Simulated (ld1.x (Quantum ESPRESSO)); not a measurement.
# A PAW potential for Fe, from input to tests

Do these settings give a usable potential? It is generated, then checked for transferability, scattering, ghosts and hardness.

Method: ld1.x (Quantum ESPRESSO) 7.5, PBE, scalar-relativistic.

## 1. The design

Typed settings, in words:

```
element                 : iron (Fe, Z = 26)
type                    : PAW
frozen core             : [Ne]
valence charge          : 16
reference configuration : 3s2 3p6 3d6 4s2 4p0
partial waves           : 3s (bound): rcut 1.15, rcutus 1.40 bohr; 4s (bound): rcut 1.15, rcutus 1.40 bohr; 3p (bound): rcut 1.25, rcutus 1.35 bohr; 4p (bound, empty): rcut 1.25, rcutus 1.35 bohr; 3d (bound): rcut 0.85, rcutus 1.00 bohr; 3d channel at 3.1 Ry: rcut 0.85, rcutus 1.00 bohr
local potential         : all-electron potential smoothed inside 1.15 bohr (lloc = -2)
core correction         : not asked for
augmentation charge     : BESSEL, radius 0.75 bohr
```

The outer shells as boxes (Hund's rule for the drawing; the calculation is spin-unpolarised):

```
[Ne] core
3s [↑↓]
3p [↑↓][↑↓][↑↓]
3d [↑↓][↑ ][↑ ][↑ ][↑ ]
4s [↑↓]
4p [  ][  ][  ]
```

The nodes and maxima of the atom's own shells, from an earlier all-electron run, set the scale for the radii.

All-electron outer shells of the reference configuration (PBE, scalar-relativistic, ld1.x):

| shell | level (eV) | outermost node (bohr) | outermost maximum (bohr) |
| --- | --- | --- | --- |
| 2s | -819.73 | 0.08 | 0.22 |
| 2p | -698.45 | – | 0.18 |
| 3s | -94.02 | 0.33 | 0.70 |
| 3p | -60.04 | 0.30 | 0.72 |
| 3d | -7.50 | – | 0.71 |
| 4s | -5.29 | 1.00 | 2.41 |
| 4p | -1.33 | 1.10 | 3.33 |

## 2. The generation run

Contents of Fe.in:

```
 &input
   title='Fe', zed=26., rel=1, dft='PBE', iswitch=3,
   config='[Ar] 3d6 4s2 4p0',
   nld=3, rlderiv=1.55, eminld=-9.0, emaxld=5.0, deld=0.04
 /
 &inputp
   pseudotype=3, lpaw=.true., tm=.true., lloc=-2, rcloc=1.15,
   nlcc=.false.,
   which_augfun='BESSEL', rmatch_augfun=0.75,
   file_pseudopw='Fe.UPF', file_wfcaegen='ae.wfc', file_wfcncgen='nc.wfc', file_beta='beta', file_chi='chi', file_wfcusgen='us.wfc'
 /
6
3S  1  0   2.00   0.00  1.15  1.40  0.0
4S  2  0   2.00   0.00  1.15  1.40  0.0
3P  2  1   6.00   0.00  1.25  1.35  0.0
4P  3  1   0.00   0.00  1.25  1.35  0.0
3D  3  2   6.00   0.00  0.85  1.00  0.0
3D  3  2   0.00   3.10  0.85  1.00  0.0
 &test
   configts(1)='3s2 3p6 3d6 4s2 4p0'
 /
```

Command:

```console
$ ld1.x < Fe.in > Fe.out
```

Output in Fe.out (without the banner and most projector matrices):

```text
     Program LD1 v.7.5
     --------------------------- All-electron run ----------------------------

     Fe
     scalar relativistic calculation

     atomic number is 26.00
     dft =PBE   lsd =0 sic =0 latt =0  beta=0.20 tr2=1.0E-14
     Exchange-correlation= PBE
                           (   1   4   3   4   0   0   0)
     mesh =1191 r(mesh) = 101.18024 a.u. xmin = -7.00 dx = 0.01250
     1 Ry =  13.60569312 eV, c = 137.03599908

     n l     nl                  e(Ry)          e(Ha)          e(eV)
     1 0     1S 1( 2.00)      -514.4115      -257.2057     -6998.9247
     2 0     2S 1( 2.00)       -60.2488       -30.1244      -819.7264
     2 1     2P 1( 6.00)       -51.3354       -25.6677      -698.4539
     3 0     3S 1( 2.00)        -6.9102        -3.4551       -94.0175
     3 1     3P 1( 6.00)        -4.4131        -2.2065       -60.0427
     3 2     3D 1( 6.00)        -0.5516        -0.2758        -7.5048
     4 0     4S 1( 2.00)        -0.3889        -0.1945        -5.2918
     4 1     4P 1( 0.00)        -0.0974        -0.0487        -1.3253

     final scf error:  5.6E-15 reached in  30 iterations

     Etot =   -2544.902313 Ry,   -1272.451157 Ha,  -34625.159902 eV

     Ekin =    2575.339029 Ry,    1287.669514 Ha,   35039.272513 eV
     Encl =   -6085.383349 Ry,   -3042.691675 Ha,  -82795.858387 eV
     Eh   =    1076.231767 Ry,     538.115884 Ha,   14642.879154 eV
     Exc  =    -111.089760 Ry,     -55.544880 Ha,   -1511.453182 eV

     normalization and overlap integrals

     s(1S/1S) =  1.000000  <r> =   0.0585  <r2> =    0.0046  r(max) =   0.0385
     s(2S/2S) =  1.000000  <r> =   0.2669  <r2> =    0.0841  r(max) =   0.2213
     s(2P/2P) =  1.000000  <r> =   0.2355  <r2> =    0.0682  r(max) =   0.1790
     s(3S/3S) =  1.000000  <r> =   0.8106  <r2> =    0.7587  r(max) =   0.6990
     s(3P/3P) =  1.000000  <r> =   0.8577  <r2> =    0.8683  r(max) =   0.7167
     s(3D/3D) =  1.000000  <r> =   1.1409  <r2> =    1.7649  r(max) =   0.7078
     s(4S/4S) =  1.000000  <r> =   2.9886  <r2> =   10.4166  r(max) =   2.4095
     s(4P/4P) =  1.000000  <r> =   4.4716  <r2> =   24.1571  r(max) =   3.3348

     ------------------------ End of All-electron run ------------------------

     --------------------- Generating PAW atomic setup --------------------

      Generating local potential from pseudized AE potential:
      Matching radius rcloc =   1.1500
      Enforcing V''(0)=0 (lloc=-2)

      Local pseudo, rcloc= 1.152 Estimated cut-off energy=    23.81 Ry

      Computing core charge for PAW:

       r > 0.39 : true rho core
       r < 0.39 : rho core = a sin(br)/r    a=  47.09  b=   6.70

      Integrated core pseudo-charge :   3.73
      Wfc-us  3S rcutus= 1.408  Estimated cut-off energy=    27.63 Ry
      Wfc-us  4S rcutus= 1.408  Estimated cut-off energy=    56.75 Ry
      Wfc-us  3P rcutus= 1.339  Estimated cut-off energy=    46.60 Ry
      Wfc-us  4P rcutus= 1.339  Estimated cut-off energy=    85.53 Ry
      Wfc-us  3D rcutus= 0.992  Estimated cut-off energy=   115.04 Ry
      Wfc-us  3D rcutus= 0.992  Estimated cut-off energy=   136.38 Ry

     Required augmentation: BESSEL   radius:    0.750000
     Suggested rho cutoff for augmentation: 174.90 Ry

     Estimated PAW energy = -328.605829 Ryd

     The PAW screened D coefficients
     0.93729     1.54139     0.00000     0.00000     0.00000     0.00000
     1.54139     0.43014     0.00000     0.00000     0.00000     0.00000
     0.00000     0.00000    -3.03510    -0.38274     0.00000     0.00000
     0.00000     0.00000    -0.38274    -0.20057     0.00000     0.00000
     0.00000     0.00000     0.00000     0.00000    -3.64051    -2.66495
     0.00000     0.00000     0.00000     0.00000    -2.66495    -1.90981

     The PAW descreened D coefficients (US)
    -0.74985    -1.65280     0.00000     0.00000     0.00000     0.00000
    -1.65280    -1.49577     0.00000     0.00000     0.00000     0.00000
     0.00000     0.00000     0.47390    -0.80513     0.00000     0.00000
     0.00000     0.00000    -0.80513    -0.50754     0.00000     0.00000
     0.00000     0.00000     0.00000     0.00000    -1.73078    -0.96362
     0.00000     0.00000     0.00000     0.00000    -0.96362    -0.40565

     ------------------- End of pseudopotential generation -------------------

     [... the all-electron block is printed once more ...]


     Computing logarithmic derivative in   1.54600
     Computing logarithmic derivative in   1.54600
     Computing the partial wave expansion
     R is outside the sphere for l=    0 j= 0.00
     R is outside the sphere for l=    0 j= 0.00
     R is outside the sphere for l=    1 j= 0.00
     R is outside the sphere for l=    1 j= 0.00
     R is outside the sphere for l=    2 j= 0.00
     R is outside the sphere for l=    2 j= 0.00

     ---------------------- Testing the pseudopotential ----------------------

     Fe
     scalar relativistic calculation

     atomic number is 26.00   valence charge is 16.00
     dft = SLA  PW   PBX  PBC   lsd =0 sic =0 latt =0  beta=0.20 tr2=1.0E-14
     mesh =1191 r(mesh) = 101.18024 xmin = -7.00 dx = 0.01250

     n l     nl             e AE (Ry)        e PS (Ry)    De AE-PS (Ry)
     1 0     3S   1( 2.00)       -6.91016       -6.91013       -0.00003
     2 1     3P   1( 6.00)       -4.41305       -4.41302       -0.00004
     3 2     3D   1( 6.00)       -0.55159       -0.55156       -0.00003
     2 0     4S   1( 2.00)       -0.38894       -0.38894       -0.00000
     3 1     4P   1( 0.00)       -0.09741       -0.09741       -0.00001

     eps = 2.6E-15  iter = 10

     Etot =   -2544.902313 Ry,   -1272.451157 Ha,  -34625.159902 eV
     Etotps =  -328.605796 Ry,    -164.302898 Ha,   -4470.909615 eV

     Ekin =     280.101485 Ry,     140.050742 Ha,    3810.974844 eV
     Encl =    -708.448499 Ry,    -354.224250 Ha,   -9638.932871 eV
     Ehrt =     210.831117 Ry,     105.415558 Ha,    2868.503475 eV
     Ecxc =    -111.089898 Ry,     -55.544949 Ha,   -1511.455062 eV

     ---------------------- End of pseudopotential test ----------------------
```

Run time: 1.7 s. Hardware: 1 thread of Neoverse-V2, shared host. This counts the later configuration tests of the new file too.

All-electron and pseudo partial waves u(r) = r·R(r), from the program's wave files:

| r (bohr) | 4s AE | 4s PS |
| --- | --- | --- |
| 0.070 | 0.0166 | 0.1476 |
| 0.140 | -0.1404 | 0.2853 |
| 0.210 | -0.1525 | 0.4042 |
| 0.280 | -0.0648 | 0.4971 |
| 0.350 | 0.0527 | 0.5591 |
| 0.420 | 0.1570 | 0.5880 |
| 0.490 | 0.2294 | 0.5843 |
| 0.560 | 0.2660 | 0.5511 |
| 0.630 | 0.2700 | 0.4932 |
| 0.700 | 0.2477 | 0.4169 |
| 0.770 | 0.2061 | 0.3288 |
| 0.840 | 0.1515 | 0.2353 |
| 0.910 | 0.0891 | 0.1419 |
| 0.980 | 0.0227 | 0.0525 |
| 1.050 | -0.0445 | -0.0301 |
| 1.120 | -0.1104 | -0.1050 |
| 1.190 | -0.1736 | -0.1724 |
| 1.260 | -0.2331 | -0.2331 |
| 1.330 | -0.2882 | -0.2883 |
| 1.400 | -0.3387 | -0.3387 |
| 1.470 | -0.3845 | -0.3845 |
| 1.540 | -0.4256 | -0.4256 |
| 1.610 | -0.4621 | -0.4621 |
| 1.680 | -0.4942 | -0.4942 |
| 1.750 | -0.5222 | -0.5222 |
| 1.820 | -0.5462 | -0.5462 |

## 3. Transferability test

Contents of Fe.test.in:

```
 &input
   title='Fe', zed=26., rel=1, dft='PBE', iswitch=2,
   config='[Ar] 3d6 4s2 4p0'
 /
 &test
   file_pseudo='Fe.UPF', nconf=8,
   configts(1)='3s2 3p6 3d6 4s2 4p0',
   configts(2)='3s2 3p6 3d6 4s1 4p0',
   configts(3)='3s2 3p6 3d6 4s0 4p0',
   configts(4)='3s2 3p6 3d5 4s0 4p0',
   configts(5)='3s2 3p6 3d7 4s1 4p0',
   configts(6)='3s1 3p6 3d6 4s2 4p0',
   configts(7)='3s2 3p6 3d6 4s1.5 4p0',
   configts(8)='3s2 3p6 3d7 4s0 4p0'
 /
```

Command:

```console
$ ld1.x < Fe.test.in > Fe.test.out
```

Fe.test.out, the pseudopotential blocks, each with the warnings that came before it:

```text
     ---------------------- Testing the pseudopotential ----------------------

     Fe
     scalar relativistic calculation

     atomic number is 26.00   valence charge is 16.00
     dft =SLA  PW   PBX  PBC   lsd =0 sic =0 latt =0  beta=0.20 tr2=1.0E-14
     mesh =1191 r(mesh) = 101.18024 xmin = -7.00 dx = 0.01250

     n l     nl             e AE (Ry)        e PS (Ry)    De AE-PS (Ry)
     1 0     3S   1( 2.00)       -6.91016       -6.91013       -0.00003
     2 1     3P   1( 6.00)       -4.41305       -4.41302       -0.00004
     3 2     3D   1( 6.00)       -0.55159       -0.55156       -0.00003
     2 0     4S   1( 2.00)       -0.38894       -0.38894       -0.00000
     3 1     4P   1( 0.00)       -0.09741       -0.09741       -0.00001

     eps = 2.6E-15  iter = 10

     Etot =   -2544.902313 Ry,   -1272.451157 Ha,  -34625.159902 eV
     Etotps =  -328.605796 Ry,    -164.302898 Ha,   -4470.909614 eV

     Ekin =     280.101485 Ry,     140.050743 Ha,    3810.974850 eV
     Encl =    -708.448499 Ry,    -354.224250 Ha,   -9638.932877 eV
     Ehrt =     210.831117 Ry,     105.415558 Ha,    2868.503475 eV
     Ecxc =    -111.089898 Ry,     -55.544949 Ha,   -1511.455062 eV

     ---------------------- End of pseudopotential test ----------------------

     ---------------------- Testing the pseudopotential ----------------------

     Fe
     [...]
     n l     nl             e AE (Ry)        e PS (Ry)    De AE-PS (Ry)
     1 0     3S   1( 2.00)       -7.53679       -7.53661       -0.00019
     2 1     3P   1( 6.00)       -5.04068       -5.04310        0.00242
     3 2     3D   1( 6.00)       -1.17273       -1.17310        0.00037
     2 0     4S   1( 1.00)       -0.90612       -0.90527       -0.00086
     3 1     4P   1( 0.00)       -0.53939       -0.53881       -0.00058

     eps = 8.0E-16  iter = 20

     Etot =   -2544.260749 Ry,   -1272.130374 Ha,  -34616.430970 eV
     Etotps =  -327.964463 Ry,    -163.982232 Ha,   -4462.183844 eV
     dEtot_ae =       0.641565 Ry
     dEtot_ps =       0.641332 Ry,   Delta E=       0.000232 Ry

     [...]
     ---------------------- End of pseudopotential test ----------------------

     ---------------------- Testing the pseudopotential ----------------------

     Fe
     [...]
     n l     nl             e AE (Ry)        e PS (Ry)    De AE-PS (Ry)
     1 0     3S   1( 2.00)       -8.26651       -8.26612       -0.00040
     2 1     3P   1( 6.00)       -5.77068       -5.77782        0.00714  !
     3 2     3D   1( 6.00)       -1.89018       -1.89141        0.00122
     2 0     4S   1( 0.00)       -1.48462       -1.48126       -0.00336
     3 1     4P   1( 0.00)       -1.05088       -1.04789       -0.00299

     eps = 6.3E-15  iter = 26

     Etot =   -2543.069838 Ry,   -1271.534919 Ha,  -34600.227810 eV
     Etotps =  -326.775340 Ry,    -163.387670 Ha,   -4446.004997 eV
     dEtot_ae =       1.832475 Ry
     dEtot_ps =       1.830456 Ry,   Delta E=       0.002019 Ry

     [...]
     ---------------------- End of pseudopotential test ----------------------

     Warning: n=1, l=0 expected 0 nodes, found 2
     ---------------------- Testing the pseudopotential ----------------------

     Fe
     [...]
     n l     nl             e AE (Ry)        e PS (Ry)    De AE-PS (Ry)
     1 0     3S   1( 2.00)       -9.64074       -9.63323       -0.00750  !
     2 1     3P   1( 6.00)       -7.12652       -7.14092        0.01441  !
     3 2     3D   1( 5.00)       -3.17627       -3.19630        0.02003  !
     2 0     4S   1( 0.00)       -2.30054       -2.31245        0.01191  !
     3 1     4P   1( 0.00)       -1.77381       -1.78713        0.01332  !

     eps = 3.4E-15  iter = 32

     Etot =   -2540.554477 Ry,   -1270.277238 Ha,  -34566.004573 eV
     Etotps =  -324.230303 Ry,    -162.115151 Ha,   -4411.377999 eV
     dEtot_ae =       4.347837 Ry
     dEtot_ps =       4.375493 Ry,   Delta E=      -0.027657 Ry

     [...]
     ---------------------- End of pseudopotential test ----------------------

     ---------------------- Testing the pseudopotential ----------------------

     Fe
     [...]
     n l     nl             e AE (Ry)        e PS (Ry)    De AE-PS (Ry)
     1 0     3S   1( 2.00)       -6.57666       -6.57694        0.00028
     2 1     3P   1( 6.00)       -4.08978       -4.09507        0.00529  !
     3 2     3D   1( 7.00)       -0.28033       -0.28117        0.00085
     2 0     4S   1( 1.00)       -0.31273       -0.31197       -0.00076
     3 1     4P   1( 0.00)       -0.06376       -0.06352       -0.00023

     eps = 4.4E-15  iter = 24

     Etot =   -2544.960455 Ry,   -1272.480228 Ha,  -34625.950962 eV
     Etotps =  -328.665044 Ry,    -164.332522 Ha,   -4471.715723 eV
     dEtot_ae =      -0.058142 Ry
     dEtot_ps =      -0.059248 Ry,   Delta E=       0.001106 Ry

     [...]
     ---------------------- End of pseudopotential test ----------------------

     ---------------------- Testing the pseudopotential ----------------------

     Fe
     [...]
     n l     nl             e AE (Ry)        e PS (Ry)    De AE-PS (Ry)
     1 0     3S   1( 1.00)       -8.11402       -8.09754       -0.01648  !
     2 1     3P   1( 6.00)       -5.59998       -5.58559       -0.01439  !
     3 2     3D   1( 6.00)       -1.65945       -1.65101       -0.00844  !
     2 0     4S   1( 2.00)       -1.04137       -1.04405        0.00267
     3 1     4P   1( 0.00)       -0.62810       -0.62962        0.00152

     eps = 1.3E-15  iter = 23

     Etot =   -2537.414403 Ry,   -1268.707202 Ha,  -34523.281693 eV
     Etotps =  -321.119177 Ry,    -160.559589 Ha,   -4369.048984 eV
     dEtot_ae =       7.487910 Ry
     dEtot_ps =       7.486618 Ry,   Delta E=       0.001292 Ry

     [...]
     ---------------------- End of pseudopotential test ----------------------

     ---------------------- Testing the pseudopotential ----------------------

     Fe
     [...]
     n l     nl             e AE (Ry)        e PS (Ry)    De AE-PS (Ry)
     1 0     3S   1( 2.00)       -7.20920       -7.20912       -0.00008
     2 1     3P   1( 6.00)       -4.71262       -4.71360        0.00097
     3 2     3D   1( 6.00)       -0.84863       -0.84878        0.00015
     2 0     4S   1( 1.50)       -0.63870       -0.63842       -0.00028
     3 1     4P   1( 0.00)       -0.30701       -0.30687       -0.00015

     eps = 3.8E-15  iter = 16

     Etot =   -2544.646255 Ry,   -1272.323128 Ha,  -34621.676053 eV
     Etotps =  -328.349758 Ry,    -164.174879 Ha,   -4467.426043 eV
     dEtot_ae =       0.256058 Ry
     dEtot_ps =       0.256038 Ry,   Delta E=       0.000020 Ry

     [...]
     ---------------------- End of pseudopotential test ----------------------
```

1 test gave no usable energy difference (3s2 3p6 3d7 4s0 4p0); the test run stopped with "negative rho".

Energies count from the reference configuration 3s2 3p6 3d6 4s2 4p0; the error is all-electron less pseudo. A star marks tests that logged a warning.

```csv
valence configuration,charge,ΔE all-electron (eV),error AE − PS (meV)
3s2 3p6 3d6 4s1 4p0,+1,8.729,+3.2
3s2 3p6 3d6 4s0 4p0,+2,24.932,+27
3s2 3p6 3d5 4s0 4p0 *,+3,59.155,-376
3s2 3p6 3d7 4s1 4p0,0,-0.791,+15
3s1 3p6 3d6 4s2 4p0,+1,101.878,+18
3s2 3p6 3d6 4s1.5 4p0,+0.5,3.484,+0.3
```

## 4. Does it scatter like the atom?

Taken from the files of the generation run. The phase is arctan(r·u′/u) with u = r·R, unwrapped, with energies in Ry. A pole is an energy at which the radial function vanishes at the test radius. The pseudo phase is shifted by a multiple of π to meet the all-electron one at the reference energy. Levels narrower than the energy grid can be missing from the poles. Left out: s, where the overlap operator is not positive , so their phases aren't trusted. The last column is the largest difference on the grid between −1 and +1 Ry.

| channel | radius (bohr) | reference (Ry) | poles AE | poles PS | window around the reference with phases within 0.05 rad (Ry) | largest difference near zero (rad) |
| --- | --- | --- | --- | --- | --- | --- |
| p | 1.55 | -0.10 | -3.68 | -3.68 | the whole range | 0.000 |
| d | 1.55 | -0.55 | 0.63 | 0.63 | the whole range | 0.000 |

Phases (rad) along the scan:

| E (Ry) | p AE | p PS | d AE | d PS |
| --- | --- | --- | --- | --- |
| -9.00 | 1.309 | 1.309 | 1.354 | 1.354 |
| -8.52 | 1.295 | 1.295 | 1.348 | 1.348 |
| -8.04 | 1.278 | 1.278 | 1.341 | 1.341 |
| -7.56 | 1.256 | 1.255 | 1.333 | 1.333 |
| -7.08 | 1.225 | 1.225 | 1.325 | 1.325 |
| -6.60 | 1.181 | 1.181 | 1.315 | 1.315 |
| -6.12 | 1.108 | 1.108 | 1.304 | 1.304 |
| -5.64 | 0.959 | 0.958 | 1.291 | 1.291 |
| -5.16 | 0.503 | 0.502 | 1.276 | 1.276 |
| -4.68 | -0.804 | -0.804 | 1.259 | 1.259 |
| -4.20 | -1.385 | -1.385 | 1.237 | 1.237 |
| -3.72 | -1.562 | -1.562 | 1.209 | 1.209 |
| -3.24 | -1.647 | -1.647 | 1.172 | 1.172 |
| -2.76 | -1.701 | -1.701 | 1.120 | 1.120 |
| -2.28 | -1.740 | -1.741 | 1.038 | 1.037 |
| -1.80 | -1.774 | -1.774 | 0.888 | 0.888 |
| -1.32 | -1.805 | -1.805 | 0.545 | 0.545 |
| -0.84 | -1.835 | -1.835 | -0.318 | -0.318 |
| -0.36 | -1.867 | -1.867 | -1.112 | -1.112 |
| 0.12 | -1.901 | -1.901 | -1.420 | -1.420 |
| 0.60 | -1.941 | -1.941 | -1.564 | -1.564 |
| 1.08 | -1.988 | -1.988 | -1.651 | -1.651 |
| 1.56 | -2.045 | -2.045 | -1.714 | -1.714 |
| 2.04 | -2.119 | -2.119 | -1.766 | -1.766 |
| 2.52 | -2.216 | -2.218 | -1.815 | -1.815 |
| 3.00 | -2.351 | -2.355 | -1.866 | -1.866 |
| 3.48 | -2.543 | -2.550 | -1.922 | -1.922 |
| 3.96 | -2.813 | -2.827 | -1.989 | -1.989 |
| 4.44 | -3.159 | -3.181 | -2.073 | -2.073 |
| 4.92 | -3.521 | -3.546 | -2.188 | -2.188 |

## 5. Cutoff and ghost test in a Bessel basis

A separate test, outside the generator: the pseudo-atom's Hamiltonian at the reference potential is diagonalised in spherical Bessel functions j_l(qr) that vanish at 20 bohr, with q² up to the cutoff.

No cutoffs are read. The overlap operator is not positive in s (lowest eigenvalue -1.565), so the test is not defined there. The ghost test is not conclusive.

## 6. Outcome

| quantity | value |
| --- | --- |
| cutoffs | not determined |
| bound ghosts | not determined |
| largest test error (AE − PS) | -376 meV, for 3s2 3p6 3d5 4s0 4p0 (this test logged a warning) (1 test unsolved) |
| largest phase difference near zero energy, channels read | 0.000 rad |
| lowest eigenvalue of the overlap (Bessel basis) | -1.565 (s) |

What this shows: The overlap operator is not positive definite in s, so a plane-wave run would break down once the basis is large enough. The worst unpolarised test, 3s2 3p6 3d5 4s0 4p0, is off by 376 meV on 59.2 eV; by total energies transferability rates as poor. That test lies far up in energy; among those under 40 eV, nearer to bonding, the largest error is 27 meV. No cutoffs are read. Ghosts could not be judged. Near zero energy the phases of the channels with partial waves that could be evaluated agree within 0.001 rad. All of this concerns the isolated atom, not yet a solid.
